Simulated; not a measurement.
# C2H4BFO2: two torsions, part 2 of 2

Aim: map the energy of C₂H₄BFO₂, SMILES BC(O)=C(O)F over two coordinates, and find its wells, ridges and stiffness.

RKS r2SCAN0-D4/def2-SVP.

**5. The run at (−120°, 100°)**

input.yaml

```yaml
crystal:
  periodic: [false, false, false]
  atoms:
    - { symbol: B, position_ang: [0.981636, -0.485477, -0.711812] }
    - { symbol: C, position_ang: [0.185832, -0.005062, 0.462654] }
    - { symbol: O, position_ang: [-0.480937, -0.79861, 1.357059] }
    - { symbol: C, position_ang: [0.086248, 1.341546, 0.70594] }
    - { symbol: O, position_ang: [0.617064, 2.317986, 0.019724] }
    - { symbol: F, position_ang: [-0.59407, 1.794308, 1.713049] }
    - { symbol: H, position_ang: [2.104817, -0.898533, -0.579338] }
    - { symbol: H, position_ang: [0.507678, -0.467845, -1.825983] }
    - { symbol: H, position_ang: [-0.344119, -1.707829, 1.093283] }
    - { symbol: H, position_ang: [1.203275, 2.809387, 0.611292] }
basis:
  gaussian: { orbitals: def2-SVP }
hamiltonian:
  xc: { name: r2SCAN0 }
  dispersion: d4
output:
  forces: true
```

The run is started by

```sh
$ dft run input.yaml --threads 1 --pin off --max-ram 2560MiB --backend cpu --events-out ev --progress --plain --runs-dir out
```

What it wrote:

```text
Warning: RAYON_NUM_THREADS=1 ignored (pool sized by the plan → 1); use --threads N
Engine: dft, x86_64-unknown-linux-gnu
Functional definition: r2SCAN0
  parameter a = 0.25
  parameter k0 = 0.174
  parameter k1 = 0.065
  parameter a1 = 4.9479
  exchange = (1 - a)*r2scan_x(k0 = k0, k1 = k1, a1 = a1) + a*exact_x
  correlation = r2scan_c
1035 factors; integrals over basis functions are off by at most 1.3e-3 eV
mean field evaluation 1: about -9605.6138 eV, gradient 4.8e1 eV
mean field evaluation 2: about -9603.8097 eV, gradient 5.8e1 eV
mean field evaluation 4: about -9610.0401 eV, gradient 2.7e0 eV
mean field evaluation 8: about -9610.3704 eV, gradient 4.3e-1 eV
mean field evaluation 16: about -9610.3708 eV, gradient 2.4e-4 eV
mean field -9610.37076084 eV, -353.1746113176 hartree, gradient 1.4e-5 eV, S^2 0.000000; 0 other end points of the search recorded, 0 dependent functions left out
the calculation of the forces begins
reference -9610.37076766 eV, -353.1746115682 hartree; 23, 23 occupied and 81, 81 virtual orbitals, 1035 factors
Total energy: -9610.42228788 eV, -353.1765049014 hartree
Atom 0 at     0.981636    -0.485477    -0.711812 Å, force     1.021381    -0.535418    -1.578040 eV/Å
Atom 1 at     0.185832    -0.005062     0.462654 Å, force    -1.284065     3.301152     1.895264 eV/Å
Atom 2 at    -0.480937    -0.798610     1.357059 Å, force     0.227651    -0.518167    -0.237154 eV/Å
Atom 3 at     0.086248     1.341546     0.705940 Å, force    -0.090053    -3.026953    -0.433116 eV/Å
Atom 4 at     0.617064     2.317986     0.019724 Å, force     1.116372     0.830365    -1.226212 eV/Å
Atom 5 at    -0.594070     1.794308     1.713049 Å, force    -0.944929     0.193434     1.637794 eV/Å
Atom 6 at     2.104817    -0.898533    -0.579338 Å, force     0.006740    -0.298077     0.010161 eV/Å
Atom 7 at     0.507678    -0.467845    -1.825983 Å, force     0.176561     0.096028     0.045723 eV/Å
Atom 8 at    -0.344119    -1.707829     1.093283 Å, force    -0.137659    -0.093308     0.169720 eV/Å
Atom 9 at     1.203275     2.809387     0.611292 Å, force    -0.091999     0.050944    -0.284139 eV/Å
Dipole moment:     0.357656    -0.163658    -0.031702 e Å
```

It took 5.2 s on 1 thread of Intel Xeon Platinum 8488C (Sapphire Rapids), shared host; peak memory 0.23 GiB.

On the map this point reads 28.4 kcal/mol.

**6. Point (140°, 120°)**

input.yaml

```yaml
crystal:
  periodic: [false, false, false]
  atoms:
    - { symbol: B, position_ang: [0.981636, -0.485477, -0.711812] }
    - { symbol: C, position_ang: [0.185832, -0.005062, 0.462654] }
    - { symbol: O, position_ang: [-0.15546, -0.751545, 1.558347] }
    - { symbol: C, position_ang: [-0.263842, 1.290906, 0.489437] }
    - { symbol: O, position_ang: [-0.085939, 2.216313, -0.415033] }
    - { symbol: F, position_ang: [-0.955613, 1.741999, 1.489469] }
    - { symbol: H, position_ang: [2.104817, -0.898533, -0.579338] }
    - { symbol: H, position_ang: [0.507678, -0.467845, -1.825983] }
    - { symbol: H, position_ang: [0.206309, -1.628219, 1.433682] }
    - { symbol: H, position_ang: [-0.911546, 2.713432, -0.494517] }
basis:
  gaussian: { orbitals: def2-SVP }
hamiltonian:
  xc: { name: r2SCAN0 }
  dispersion: d4
output:
  forces: true
```

The run is started by

```sh
$ dft run input.yaml --threads 1 --pin off --max-ram 2560MiB --backend cpu --events-out ev --progress --plain --runs-dir out
```

What it wrote:

```text
Warning: RAYON_NUM_THREADS=1 ignored (pool sized by the plan → 1); use --threads N
Engine: dft, x86_64-unknown-linux-gnu
Functional definition: r2SCAN0
  parameter a = 0.25
  parameter k0 = 0.174
  parameter k1 = 0.065
  parameter a1 = 4.9479
  exchange = (1 - a)*r2scan_x(k0 = k0, k1 = k1, a1 = a1) + a*exact_x
  correlation = r2scan_c
1034 factors; integrals over basis functions are off by at most 1.4e-3 eV
mean field evaluation 1: about -9605.8243 eV, gradient 4.8e1 eV
mean field evaluation 2: about -9603.6708 eV, gradient 5.9e1 eV
mean field evaluation 4: about -9610.3974 eV, gradient 2.8e0 eV
mean field evaluation 8: about -9610.7262 eV, gradient 4.4e-1 eV
mean field evaluation 16: about -9610.7265 eV, gradient 4.1e-4 eV
mean field -9610.72650017 eV, -353.1876844968 hartree, gradient 4.1e-5 eV, S^2 0.000000; 0 other end points of the search recorded, 0 dependent functions left out
the calculation of the forces begins
reference -9610.72650700 eV, -353.1876847478 hartree; 23, 23 occupied and 81, 81 virtual orbitals, 1034 factors
Total energy: -9610.77792033 eV, -353.1895741529 hartree
Atom 0 at     0.981636    -0.485477    -0.711812 Å, force     0.798302    -0.243234    -1.183406 eV/Å
Atom 1 at     0.185832    -0.005062     0.462654 Å, force    -1.689716     2.061935     0.782768 eV/Å
Atom 2 at    -0.155460    -0.751545     1.558347 Å, force     0.623022    -0.105876     0.101364 eV/Å
Atom 3 at    -0.263842     1.290906     0.489437 Å, force     0.180011    -2.346796    -0.255062 eV/Å
Atom 4 at    -0.085939     2.216313    -0.415033 Å, force     0.343318     0.548669    -1.216376 eV/Å
Atom 5 at    -0.955613     1.741999     1.489469 Å, force    -0.659266     0.269383     1.480196 eV/Å
Atom 6 at     2.104817    -0.898533    -0.579338 Å, force    -0.106454    -0.539257     0.133939 eV/Å
Atom 7 at     0.507678    -0.467845    -1.825983 Å, force     0.250540     0.403470     0.066002 eV/Å
Atom 8 at     0.206309    -1.628219     1.433682 Å, force     0.033502    -0.047010     0.148871 eV/Å
Atom 9 at    -0.911546     2.713432    -0.494517 Å, force     0.226742    -0.001284    -0.058296 eV/Å
Dipole moment:    -0.163259     0.006811    -0.164346 e Å
```

Wall time 4.9 s (1 thread of Intel Xeon Platinum 8488C (Sapphire Rapids), shared host); peak memory 0.23 GiB.

That is 20.2 kcal/mol from the zero.

**7. All points together**

164 points were computed, 160 more follow by symmetry. Energies in kcal/mol, from the relaxed molecule at the same level; the table lists every other line.

```csv
"dihedral H7–B1–C2–C4 (°) ↓, dihedral C2–C4–O5–H10 (°) →",−180,−140,−100,−60,−20,20,60,100,140
140,12.4,13.9,15.4,14.7,11.1,10.4,14.7,14.7,12.3
100,28.8,28.5,28.9,30.4,31.5,31.2,30.5,28.6,27.6
60,21.0,20.2,22.0,23.0,21.0,21.6,23.0,22.7,21.9
20,6.3,6.9,9.6,8.9,3.5,3.9,8.8,9.9,7.8
−20,6.3,7.8,9.9,8.8,3.9,3.5,8.9,9.6,6.9
−60,21.0,21.9,22.7,23.0,21.6,21.0,23.0,22.0,20.2
−100,28.8,27.6,28.6,30.5,31.2,31.5,30.4,28.9,28.5
−140,12.4,12.3,14.7,14.7,10.4,11.1,14.7,15.4,13.9
−180,4.3,5.5,8.0,6.9,1.3,1.3,6.9,8.0,5.5
```

On the same grid, largest force on an atom (eV/Å):

| dihedral H7–B1–C2–C4 (°) ↓, dihedral C2–C4–O5–H10 (°) → | −180 | −140 | −100 | −60 | −20 | 20 | 60 | 100 | 140 |
| --- | --- | --- | --- | --- | --- | --- | --- | --- | --- |
| 140 | 1.60 | 1.72 | 1.96 | 1.66 | 1.06 | 1.05 | 1.69 | 2.02 | 1.75 |
| 100 | 3.85 | 3.96 | 4.04 | 3.93 | 3.71 | 3.70 | 3.97 | 4.06 | 3.91 |
| 60 | 2.63 | 2.80 | 3.03 | 2.78 | 2.22 | 2.24 | 2.74 | 2.97 | 2.81 |
| 20 | 1.23 | 1.26 | 1.39 | 1.13 | 0.47 | 0.56 | 1.26 | 1.36 | 1.27 |
| −20 | 1.23 | 1.27 | 1.36 | 1.26 | 0.56 | 0.47 | 1.13 | 1.39 | 1.26 |
| −60 | 2.63 | 2.81 | 2.97 | 2.74 | 2.24 | 2.22 | 2.78 | 3.03 | 2.80 |
| −100 | 3.85 | 3.91 | 4.06 | 3.97 | 3.70 | 3.71 | 3.93 | 4.04 | 3.96 |
| −140 | 1.60 | 1.75 | 2.02 | 1.69 | 1.05 | 1.06 | 1.66 | 1.96 | 1.72 |
| −180 | 1.17 | 1.21 | 1.16 | 1.15 | 0.46 | 0.46 | 1.15 | 1.16 | 1.21 |

On the same grid, dipole moment (D):

```tsv
dihedral H7–B1–C2–C4 (°) ↓, dihedral C2–C4–O5–H10 (°) →	−180	−140	−100	−60	−20	20	60	100	140
140	1.39	1.27	1.75	2.08	1.93	2.04	2.17	1.80	1.32
100	0.49	1.30	2.43	3.03	3.10	3.17	3.12	2.42	1.24
60	0.88	1.14	2.03	2.56	2.44	2.32	2.42	1.98	1.08
20	1.75	1.56	1.77	2.00	1.86	1.80	1.95	1.72	1.51
−20	1.75	1.51	1.72	1.95	1.80	1.86	2.00	1.77	1.56
−60	0.88	1.08	1.98	2.42	2.32	2.44	2.56	2.03	1.14
−100	0.49	1.24	2.42	3.12	3.17	3.10	3.03	2.43	1.30
−140	1.39	1.32	1.80	2.17	2.04	1.93	2.08	1.75	1.27
−180	1.84	1.61	1.74	1.94	1.79	1.79	1.94	1.74	1.61
```

Energy (kcal/mol) at eleven even steps along the easiest path on the interpolated surface, from (0°, −180°): 0.0, 0.8, 3.5, 5.7, 7.7, 8.2, 7.7, 6.5, 5.5, 4.6, 4.3.

**8. Results**

The summary covers parts 1 to 2.

| quantity | value |
| --- | --- |
| lowest point | (0°, −180°), 0.0 kcal/mol |
| highest computed point | (0°, −80°), 31.5 kcal/mol above the lowest |
| largest force on an atom (eV/Å) | 0.00 at (0°, −180°) to 4.07 at (−100°, 80°); 0.00 at the lowest point |
| dipole moment (D) | 0.49 at (−180°, −100°) to 3.21 at (−40°, 80°); 1.77 at the lowest point |
| time for the whole task | 16 min on 1 thread, shared host |

In words: The lowest computed point is at (0°, −180°), 0.0 kcal/mol from the relaxed molecule at the same level; the map holds 2 wells of about this depth. There is a further well near (−180°, 0°) (4.2 kcal/mol above the lowest at that grid point). The highest computed point, (0°, 80°), lies 31.5 kcal/mol above the lowest. On the interpolated surface the easiest way out of the lowest well to the well at (−180°, −180°) passes a barrier of about 8.2 kcal/mol. Round the minimum the two coordinates are nearly uncoupled.
